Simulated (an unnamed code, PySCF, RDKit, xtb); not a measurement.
# CH6N2O2W: which of the isomers drawn lies lowest?

Which of a sample of isomers of CH6N2O2W is the most stable in the gas at 298.15 K, and what are its properties? The sample is small against all isomers, and the most stable one of this formula need not be in it. One structure proposed beforehand is put among the starts (marked given), to see whether the search confirms or beats it.

Plan: many cheap relaxations first (GFN2-xTB), then density-functional screening, relaxation at PBE0-D4/def2-SVP, vibrations (at GFN2-xTB) and a final energy. The numbers are computed, not measured.

1 further run of the same task is left out (it didn't finish).

## (1) Candidates

Isomers were drawn by moving bonds and hydrogen atoms under normal valences; this is a sample, not all of them. O–O, O–halogen and N–halogen bonds and N–N–N chains are not drawn. That gives 1 candidate.

| label | SMILES | spin |
| --- | --- | --- |
| c440 | C[O][W](=[NH])(=[NH])[OH] | singlet |

Candidates are built by distance geometry, with a force field where one applies, in up to four conformers (letters a to d). 6 more come from a given structure, shaken or with two atoms exchanged.

## (2) Search with GFN2-xTB

All 8 starts are relaxed the same way. One of them, c804 (given structure shaken), in full:

start.xyz

```xyz
12
c804
C      0.068767    -1.584652     1.887424
N      2.190488     1.167734    -0.644999
N     -1.073814     1.068335    -1.263534
O      0.208818    -0.128885     0.897012
O      0.059207     2.507315     0.171862
W      0.427236     0.615962    -0.629983
H      1.319687    -1.943833     1.539548
H     -0.492290    -2.729024     1.330769
H     -0.176008    -1.620403     2.514649
H      2.498929     0.942745    -1.652268
H     -2.000786    -0.101921    -2.956134
H     -0.867773     3.100696    -0.224734
```

Started as:

```console
xtb start.xyz --gfn 2 --opt --uhf 2
```

Output (excerpt; [...] marks lines left out):

```text
* xtb version 6.7.1
[...]
          :  # basis functions                  36          :
[...]
          :  # electrons                        38          :
[...]
          :  Hamiltonian                  GFN2-xTB          :
[...]
          :  net charge                          0          :
          :  unpaired electrons                  2          :
[...]
   *** convergence criteria satisfied after 45 iterations ***
[...]
   *** GEOMETRY OPTIMIZATION CONVERGED AFTER 50 ITERATIONS ***
[...]
   *** convergence criteria satisfied after 3 iterations ***
[...]
         ::                     SUMMARY                     ::
         :::::::::::::::::::::::::::::::::::::::::::::::::::::
         :: total energy             -21.540315774321 Eh    ::
         :: gradient norm              0.000485462923 Eh/a0 ::
         :: HOMO-LUMO gap              2.323672465026 eV    ::
         ::.................................................::
         :: SCC energy               -21.691756600968 Eh    ::
         :: -> isotropic ES            0.044172682240 Eh    ::
         :: -> anisotropic ES          0.004299511378 Eh    ::
         :: -> anisotropic XC          0.007125008251 Eh    ::
         :: -> dispersion             -0.007395769757 Eh    ::
         :: repulsion energy           0.151440826647 Eh    ::
         :: add. restraining           0.000000000000 Eh    ::
         :: total charge              -0.000000000000 e     ::
         :::::::::::::::::::::::::::::::::::::::::::::::::::::
[...]
        20        1.0000           -0.3218767              -8.7587 (HOMO)
        21                         -0.2364833              -6.4350 (LUMO)
[...]
     #   Z          covCN         q      C6AA      α(0)
     1   6          3.635     0.063    19.889     6.418
     2   7          1.743    -0.382    30.774     8.210
     3   7          1.743    -0.392    31.057     8.248
     4   8          1.681    -0.336    19.637     5.983
     5   8          1.630    -0.503    22.979     6.470
     6  74          3.433     0.711   435.937    46.050
     7   1          0.923     0.050     2.325     2.385
     8   1          0.923     0.048     2.342     2.393
     9   1          0.923     0.050     2.318     2.381
    10   1          0.860     0.194     1.137     1.670
    11   1          0.860     0.190     1.159     1.686
    12   1          0.805     0.307     0.700     1.314
[...]
     #   Z sym  total        # sym  WBO       # sym  WBO       # sym  WBO
 ---------------------------------------------------------------------------
     1   6      3.956 --     4      1.000     7      0.961     9      0.960
                             8      0.958
     2   7      3.181 --     6      1.774    10      0.902     3      0.375
     3   7      3.178 --     6      1.772    11      0.908     2      0.375
     4   8      2.387 --     6      1.207     1      1.000
     5   8      2.200 --     6      1.170    12      0.855
     6  74      6.202 --     2      1.774     3      1.772     4      1.207
                             5      1.170
     7   1      0.995 --     1      0.961
     8   1      0.995 --     1      0.958
     9   1      0.995 --     1      0.960
    10   1      0.962 --     2      0.902
    11   1      0.963 --     3      0.908
[...]
molecular dipole:
                 x           y           z       tot (Debye)
 q only:        0.031      -0.141       0.022
   full:       -0.248      -0.201       0.620       1.773
molecular quadrupole (traceless):
[...]
          | TOTAL ENERGY              -21.540315774321 Eh   |
          | GRADIENT NORM               0.000485462923 Eh/α |
          | HOMO-LUMO GAP               2.323672465026 eV   |
           -------------------------------------------------
[...]
```

## (3) What the search left

8 of the 8 relaxations converged; the search merged 2 into others by its test of bonds and energy. 6 distinct structures remain:

| label | start | SMILES after | spin | energy (kcal/mol) |
| --- | --- | --- | --- | --- |
| c392 | altered | [OH][C]123[NH][WH3]1([NH]2)[O]3 ‡ | singlet | 0.0 |
| c639 | altered | [CH3][O][WH]1([NH])[NH][O]1 ‡ | singlet | 106.8 |
| c440a | given | C[O][W](=[NH])(=[NH])[OH] | singlet | 133.1 |
| c687 | altered | [NH][WH]123([NH])[H][C]1([OH]2)[OH]3 ‡ | singlet | 150.4 |
| c454 | altered | [CH2][O][WH]([NH])([NH])[OH] ‡ | triplet | 158.5 |
| c804 | altered | C[O][W](=[NH])(=[NH])[OH] | triplet | 182.9 |

‡ marks the bonded skeleton alone, with all bonds drawn single: no Lewis structure was assigned that passes a check against the bond lengths.

GFN2-xTB has no spin polarisation, so it can't rank spin states and is rough for open shells.

## (4) Single points on the low minima

A choice of the minima (the low ones first, few conformers of a pattern, up to a cap) and the lowest that fell apart get a single point at r2SCAN-D4/def2-SVP on the tight-binding geometry. Some singlets are also tried as triplets at the same geometry (label ending in t). The first, c440a:

input.yaml

```yaml
crystal:
  periodic: [false, false, false]
  atoms:
    - {symbol: C, position_ang: [-0.065100, -1.734880, 1.482180]}
    - {symbol: N, position_ang: [1.664830, 0.751720, -1.121340]}
    - {symbol: "N", position_ang: [-1.144140, 0.281050, -1.785430]}
    - {symbol: O, position_ang: [-0.138280, -0.458210, 0.922990]}
    - {symbol: O, position_ang: [-0.460290, 2.493110, 0.199640]}
    - {symbol: W, position_ang: [-0.011230, 0.772960, -0.487470]}
    - {symbol: H, position_ang: [0.932820, -2.167280, 1.304460]}
    - {symbol: H, position_ang: [-0.827740, -2.389610, 1.031280]}
    - {symbol: H, position_ang: [-0.240590, -1.681320, 2.566250]}
    - {symbol: H, position_ang: [2.518450, 0.689810, -1.678690]}
    - {symbol: H, position_ang: [-1.612650, -0.000990, -2.647800]}
    - {symbol: H, position_ang: [-0.616080, 3.443620, 0.213930]}
basis:
  gaussian:
    orbitals: def2-SVP
hamiltonian:
  xc: {name: r2SCAN}
  dispersion: d4
scf:
  lower_state_search: "off"
output:
  orbitals: {seedname: orbitals}
```

Started as:

```console
dft run input.yaml --threads 2 --pin off --max-ram 6090MiB --events-out events.jsonl --progress --plain --runs-dir runs
```

Output (excerpt; [...] marks lines left out):

```text
Warning: RAYON_NUM_THREADS=2 ignored (pool sized by the plan → 2); use --threads N
Functional definition: r2SCAN
  name "r2SCAN"
[...]
1443 factors; their error is unknown
[...]
mean field -10027.96888547 eV, -368.5210593395 hartree, gradient 4.1e-6 eV, S^2 0.000000; 0 other end points of the search recorded, 0 dependent functions left out
reference -10027.96890881 eV, -368.5210601972 hartree; 28, 28 occupied and 104, 104 virtual orbitals, 1443 factors
Total energy: -10028.03851776 eV, -368.5236182789 hartree
Checks for a lower state left out: stability, starts, cluster_reference, orbital_swaps, neighbouring_geometries, increment
```

It took 3.6 s on 2 threads of Arm Neoverse V1, shared host; peak memory 0.17 GiB.

Relative energies in kcal/mol, each column from its lowest structure that stays in one piece:

| label | SMILES | spin | GFN2-xTB | r2SCAN-D4/def2-SVP |
| --- | --- | --- | --- | --- |
| c440a | C[O][W](=[NH])(=[NH])[OH] | singlet | 133.1 | 0.0 |
| c639 | [CH3][O][WH]1([NH])[NH][O]1 ‡ | singlet | 106.8 | 70.8 |
| c440at | C[O][W](=[NH])(=[NH])[OH] | triplet | – | 89.7 |
| c687 | [NH][WH]123([NH])[H][C]1([OH]2)[OH]3 ‡ | singlet | 150.4 | 116.7 |
| c639t | [CH3][O][WH]1([NH])[NH][O]1 ‡ | triplet | – | 123.3 |
| c687t | [NH][WH]123([NH])[H][C]1([OH]2)[OH]3 ‡ | triplet | – | 169.2 |
| c392 | [OH][C]123[NH][WH3]1([NH]2)[O]3 ‡ | singlet | 0.0 | 182.8 |

‡ marks the bonded skeleton alone, with all bonds drawn single: no Lewis structure was assigned that passes a check against the bond lengths.

## (5) Third filter: density-functional geometries

3 candidates are relaxed at PBE0-D4/def2-SVP (chosen among the lowest in one piece, with other spins of them). The first, c440a:

input.yaml, as its differences from that of step 4:

```diff
@@ -18,8 +18,8 @@
     orbitals: def2-SVP
-hamiltonian:
-  xc: {name: r2SCAN}
-  dispersion: d4
+relax:
+  f_tol: 0.006
 scf:
   lower_state_search: "off"
-output:
-  orbitals: {seedname: orbitals}
+hamiltonian:
+  xc: pbe0
+  dispersion: d4
```

Started as:

```console
dft run input.yaml --threads 2 --pin off --max-ram 6090MiB --events-out events.jsonl --progress --plain --runs-dir runs
```

Output (excerpt; [...] marks lines left out):

```text
Warning: RAYON_NUM_THREADS=2 ignored (pool sized by the plan → 2); use --threads N
[...]
Functional definition: PBE0
  name "PBE0"
[...]
1444 factors; integrals over basis functions are off by at most 3.5e-4 eV
[...]
mean field -10021.53656143 eV, -368.2846757910 hartree, gradient 2.2e-6 eV, S^2 0.000000; 0 other end points of the search recorded, 0 dependent functions left out
[...]
reference -10021.53661252 eV, -368.2846776687 hartree; 28, 28 occupied and 104, 104 virtual orbitals, 1444 factors
relax step   1: F+E_penalty+E_count = -10021.77011055 eV  Δ(F+E_penalty+E_count) = +0.000e0 eV  max|allowed force component| = 2.023e0 eV/Å  Δτ_max = 0.0000 Å  (18 SCF iters, accepted)
[...]
relax step   7: F+E_penalty+E_count = -10022.01457322 eV  Δ(F+E_penalty+E_count) = -1.919e-4 eV  max|allowed force component| = 6.024e-2 eV/Å  Δτ_max = 0.0086 Å  (25 SCF iters, accepted)
[...]
Atom 3 at     0.168902    -0.387052     1.069329 Å, force    -0.000531     0.003200     0.001963 eV/Å
Atom 4 at    -0.709443     2.489012     0.116572 Å, force    -0.000545     0.000601     0.000754 eV/Å
Atom 5 at    -0.000414     0.791404    -0.389684 Å, force     0.000568    -0.002792     0.000632 eV/Å
Atom 6 at     0.784954    -2.341738     1.267595 Å, force    -0.001545     0.000616     0.000547 eV/Å
Atom 7 at    -0.934383    -2.120748     0.809804 Å, force     0.001375    -0.000698     0.001534 eV/Å
Atom 8 at    -0.392709    -1.756761     2.478166 Å, force     0.001220    -0.000680    -0.000941 eV/Å
Atom 9 at     2.315392     0.970894    -1.806398 Å, force     0.000649    -0.000378    -0.000454 eV/Å
Atom 10 at    -1.414667    -0.317944    -2.422787 Å, force     0.000208     0.000353     0.000302 eV/Å
Atom 11 at    -0.181779     3.293729     0.114252 Å, force     0.000256     0.000782    -0.000045 eV/Å
Dipole moment:     0.189249    -0.150464    -0.146272 e Å
Checks for a lower state left out: stability, starts, cluster_reference, orbital_swaps, neighbouring_geometries, increment
```

Run time: 2 min. Hardware: 2 threads of Arm Neoverse V1, shared host; peak memory 0.33 GiB.

Energy change by step (eV): 0.0000, -0.1446, -0.1727, -0.2110, -0.2312, -0.2443, -0.2445, -0.2443, -0.2453, -0.2459, -0.2468, -0.2473, -0.2533, -0.2565, -0.2592, -0.1828, -0.2636, -0.2713, -0.2721, -0.2313, -0.2785, -0.2796, -0.2800, -0.2801, -0.2802, -0.2802, -0.2802.

After the run. Bond lengths: C1–O4 1.394 Å, N2–W6 1.752 Å, N3–W6 1.751 Å, O4–W6 1.883 Å, O5–W6 1.908 Å, C1–H7 1.104 Å, C1–H8 1.104 Å, C1–H9 1.102 Å, N2–H10 1.013 Å, N3–H11 1.014 Å, O5–H12 0.962 Å. Some angles: C1–O4–W6 140.1°, N2–W6–N3 110.6°, N2–W6–O4 109.1°, N2–W6–O5 108.8°, N3–W6–O4 107.4°, N3–W6–O5 108.3°, O4–W6–O5 112.6°, O4–C1–H7 110.5°, O4–C1–H8 111.5°, O4–C1–H9 109.4°.

## (6) The relaxed candidates

| label | spin | r2SCAN-D4/def2-SVP (kcal/mol) | PBE0-D4/def2-SVP, relaxed (kcal/mol) | time |
| --- | --- | --- | --- | --- |
| c440a | singlet | 0.0 | 0.0 | 2 min |
| c440at | triplet | 89.7 | 61.2 | 3.7 min |
| c639 | singlet | 70.8 | 68.2 | 82 s |

c440a: Bond lengths: C1–O4 1.394 Å, N2–W6 1.752 Å, N3–W6 1.751 Å, O4–W6 1.883 Å, O5–W6 1.908 Å, C1–H7 1.104 Å, C1–H8 1.104 Å, C1–H9 1.102 Å, N2–H10 1.013 Å, N3–H11 1.014 Å, O5–H12 0.962 Å. Some angles: C1–O4–W6 140.1°, N2–W6–N3 110.6°, N2–W6–O4 109.1°, N2–W6–O5 108.8°, N3–W6–O4 107.4°, N3–W6–O5 108.3°, O4–W6–O5 112.6°, O4–C1–H7 110.5°, O4–C1–H8 111.5°, O4–C1–H9 109.4°.

c440at: Bond lengths: C1–O4 1.390 Å, N2–W6 1.829 Å, N3–W6 1.828 Å, O4–W6 1.898 Å, O5–W6 1.914 Å, C1–H7 1.105 Å, C1–H8 1.106 Å, C1–H9 1.103 Å, N2–H10 1.018 Å, N3–H11 1.018 Å, O5–H12 0.962 Å. Some angles: C1–O4–W6 136.7°, N2–W6–N3 92.2°, N2–W6–O4 139.2°, N2–W6–O5 101.8°, N3–W6–O4 100.1°, N3–W6–O5 138.7°, O4–W6–O5 94.1°, O4–C1–H7 111.7°, O4–C1–H8 111.1°, O4–C1–H9 109.4°.

c639: Bond lengths: C1–O4 1.395 Å, N2–O5 1.426 Å, N2–W6 1.908 Å, N3–W6 1.743 Å, O4–W6 1.880 Å, O5–W6 1.970 Å, C1–H7 1.104 Å, C1–H8 1.103 Å, C1–H9 1.102 Å, N2–H10 1.024 Å, N3–H11 1.015 Å, W6–H12 1.718 Å. Some angles: C1–O4–W6 136.0°, N2–O5–W6 66.1°, O5–N2–W6 70.7°, N2–W6–N3 107.4°, N2–W6–O4 130.2°, N2–W6–O5 43.1°, N3–W6–O4 105.0°, N3–W6–O5 131.2°, O4–W6–O5 87.1°, O4–C1–H7 110.9°.

## (7) Harmonic analysis of the finalists

The lowest few go on as finalists. In this search the thermal terms come from GFN2-xTB at its own nearest minimum. The first, c440a:

start.xyz

```xyz
12
c440a
C     -0.107329    -1.708760     1.414370
N      1.574374     1.032669    -1.118000
N     -1.102899     0.055275    -1.533219
O      0.168902    -0.387052     1.069329
O     -0.709443     2.489012     0.116572
W     -0.000414     0.791404    -0.389684
H      0.784954    -2.341738     1.267595
H     -0.934383    -2.120748     0.809804
H     -0.392709    -1.756761     2.478166
H      2.315392     0.970894    -1.806398
H     -1.414667    -0.317944    -2.422787
H     -0.181779     3.293729     0.114252
```

Started as:

```console
xtb start.xyz --gfn 2 --ohess tight
```

Output (excerpt; [...] marks lines left out):

```text
* xtb version 6.7.1
[...]
          :  # basis functions                  36          :
[...]
          :  # electrons                        38          :
[...]
          :  Hamiltonian                  GFN2-xTB          :
[...]
          :  net charge                          0          :
          :  unpaired electrons                  0          :
[...]
   *** convergence criteria satisfied after 24 iterations ***
[...]
   *** GEOMETRY OPTIMIZATION CONVERGED AFTER 30 ITERATIONS ***
[...]
   *** convergence criteria satisfied after 4 iterations ***
[...]
         ::                     SUMMARY                     ::
         :::::::::::::::::::::::::::::::::::::::::::::::::::::
         :: total energy             -21.619605697805 Eh    ::
         :: gradient norm              0.000177690987 Eh/a0 ::
         :: HOMO-LUMO gap              3.001303666898 eV    ::
         ::.................................................::
         :: SCC energy               -21.781971209549 Eh    ::
         :: -> isotropic ES            0.031117184719 Eh    ::
         :: -> anisotropic ES          0.010071515837 Eh    ::
         :: -> anisotropic XC          0.007056777810 Eh    ::
         :: -> dispersion             -0.007449718471 Eh    ::
         :: repulsion energy           0.162365511744 Eh    ::
         :: add. restraining           0.000000000000 Eh    ::
         :: total charge               0.000000000000 e     ::
         :::::::::::::::::::::::::::::::::::::::::::::::::::::
[...]
        19        2.0000           -0.3290545              -8.9540 (HOMO)
        20                         -0.2187598              -5.9528 (LUMO)
[...]
molecular dipole:
                 x           y           z       tot (Debye)
 q only:       -0.071      -0.175       0.433
   full:       -0.355       0.276       1.373       3.671
molecular quadrupole (traceless):
[...]
          | TOTAL ENERGY              -21.619605699143 Eh   |
          | TOTAL ENTHALPY            -21.532794062508 Eh   |
          | TOTAL FREE ENERGY         -21.580815863268 Eh   |
          | GRADIENT NORM               0.000176957170 Eh/α |
[...]
```

## (8) Zero-point energy and free-energy terms

As xtb prints them, at 298.15 K, with its own treatment of low modes:

| label | SMILES | spin | lowest mode (cm⁻¹) | zero-point (kcal/mol) | G − E (kcal/mol) |
| --- | --- | --- | --- | --- | --- |
| c440a | C[O][W](=[NH])(=[NH])[OH] | singlet | 39 | 47.3 | 24.3 |
| c440at | C[O][W](=[NH])(=[NH])[OH] | triplet | 18i | 47.2 | 24.3 |
| c639 | [CH3][O][WH]1([NH])[NH][O]1 ‡ | singlet | 70 | 46.7 | 24.6 |

‡ marks the bonded skeleton alone, with all bonds drawn single: no Lewis structure was assigned that passes a check against the bond lengths.

c440at keeps an imaginary mode, a small one that points to a nearly free motion; the harmonic terms are rough for it.

## (9) Last filter: a higher level

Single points at CCSD(T)/def2-SVP on the refined geometries decide the order.

c440a, CCSD(T)/def2-SVP:

input.yaml

```yaml
crystal:
  periodic: [false, false, false]
  atoms:
    - {symbol: C, position_ang: [-0.107329, -1.708760, 1.414370]}
    - {symbol: N, position_ang: [1.574374, 1.032669, -1.118000]}
    - {symbol: "N", position_ang: [-1.102899, 0.055275, -1.533219]}
    - {symbol: O, position_ang: [0.168902, -0.387052, 1.069329]}
    - {symbol: O, position_ang: [-0.709443, 2.489012, 0.116572]}
    - {symbol: W, position_ang: [-0.000414, 0.791404, -0.389684]}
    - {symbol: H, position_ang: [0.784954, -2.341738, 1.267595]}
    - {symbol: H, position_ang: [-0.934383, -2.120748, 0.809804]}
    - {symbol: H, position_ang: [-0.392709, -1.756761, 2.478166]}
    - {symbol: H, position_ang: [2.315392, 0.970894, -1.806398]}
    - {symbol: H, position_ang: [-1.414667, -0.317944, -2.422787]}
    - {symbol: H, position_ang: [-0.181779, 3.293729, 0.114252]}
basis:
  gaussian:
    orbitals: def2-SVP
correlation:
  method: ccsd_t
  frozen_orbitals: {W: 0, O: 1, C: 1, H: 0, "N": 1}
```

Started as:

```console
dft run input.yaml --threads 2 --pin off --max-ram 6090MiB --events-out events.jsonl --progress --plain --runs-dir runs
```

Output (excerpt; [...] marks lines left out):

```text
Warning: RAYON_NUM_THREADS=2 ignored (pool sized by the plan → 2); use --threads N
Functional definition: HF
  name "HF"
[...]
1318 factors; integrals over basis functions are off by at most 1.2e-3 eV
[...]
mean field -9964.59871221 eV, -366.1922484260 hartree, gradient 2.6e-6 eV, S^2 0.000000; 0 other end points of the search recorded, 0 dependent functions left out
5 core orbitals not correlated: weight in the atoms' cores, before any rotation towards them, 1.000 or more for the frozen orbitals, at most 0.000 for the correlated occupied ones
reference -9964.59871221 eV, -366.1922484260 hartree; 23, 23 occupied and 104, 104 virtual orbitals, 1318 factors
second order -33.82594016 eV of doubles, -0.00000000 eV of singles
cycle   1  -31.43295832 eV  change     2.4e0 eV  update   2.5e-1
[...]
cycle  10  -33.21335171 eV  change   -2.7e-5 eV  update   3.2e-5
perturbative correction -1.46630742 eV, -0.0538858039 hartree
Total energy: -9999.27837134 eV, -367.4667023926 hartree
```

Wall time 71 s (2 threads of Arm Neoverse V1, shared host); peak memory 1.1 GiB.

[end of part 1 of 2]
